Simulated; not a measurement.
# TiMn: the cost of one run

Program: an electronic-structure code. Level of theory: DFT PBE, scalar-relativistic, plane waves, PAW. These are calculated values, not measurements.

## Step 1: Starting point

It takes space group F-43m (No. 216, cubic). Conventional cell: a = 4.975 Å, b = 4.975 Å, c = 4.975 Å, α = 90.00°, β = 90.00°, γ = 90.00°. Ti (site symmetry -43m) is surrounded by 4 Mn at 2.15 Å. Around Mn (site symmetry -43m) lie 4 Ti at 2.15 Å.

As a file:

```
CELL_PARAMETERS angstrom
0.00000 2.48737 2.48737
2.48737 0.00000 2.48737
2.48737 2.48737 0.00000
ATOMIC_POSITIONS crystal
Ti 0.00000 0.00000 0.00000
Mn 0.75000 0.75000 0.75000
```

(A quick probe on a coarse mesh, which set the mesh and smearing, is not shown.)

## Step 3: Coarse relaxation

input.yaml reads:

```yaml
crystal:
  lattice:
    - [0.0, 2.4873727815, 2.4873727815]
    - [2.4873727815, 0.0, 2.4873727815]
    - [2.4873727815, 2.4873727815, 0.0]
  atoms:
    - { symbol: Ti, position: [0.0, 0.0, 0.0], spin: -0.31 }
    - { symbol: Mn, position: [0.75, 0.75, 0.75], spin: 1.31 }
basis:
  ecutwfc: 420
kpoints:
  mp_grid: { grid: [6, 6, 6] }
hamiltonian:
  xc: pbe
scf:
  occupations: { method: gaussian, width: 0.1 }
  lower_state_search: "off"
output:
  forces: true
  stress: true
  eigenvalues: true
  populations: true
magnetization:
  spin_polarized: true
relax:
  adjacent_minimum: "off"
  f_tol: 0.04
  max_steps: 70
  cell: { stress_tol: 0.4 }
```

Launch:

```console
> dft run input.yaml --threads 1 --pin off --max-ram 2560MiB --backend cpu --events-out ev --progress --plain --runs-dir out
```

What time and memory should one allow on 1 thread of Arm Neoverse V2, shared host?

About 22 s, with a peak of 0.32 GiB.
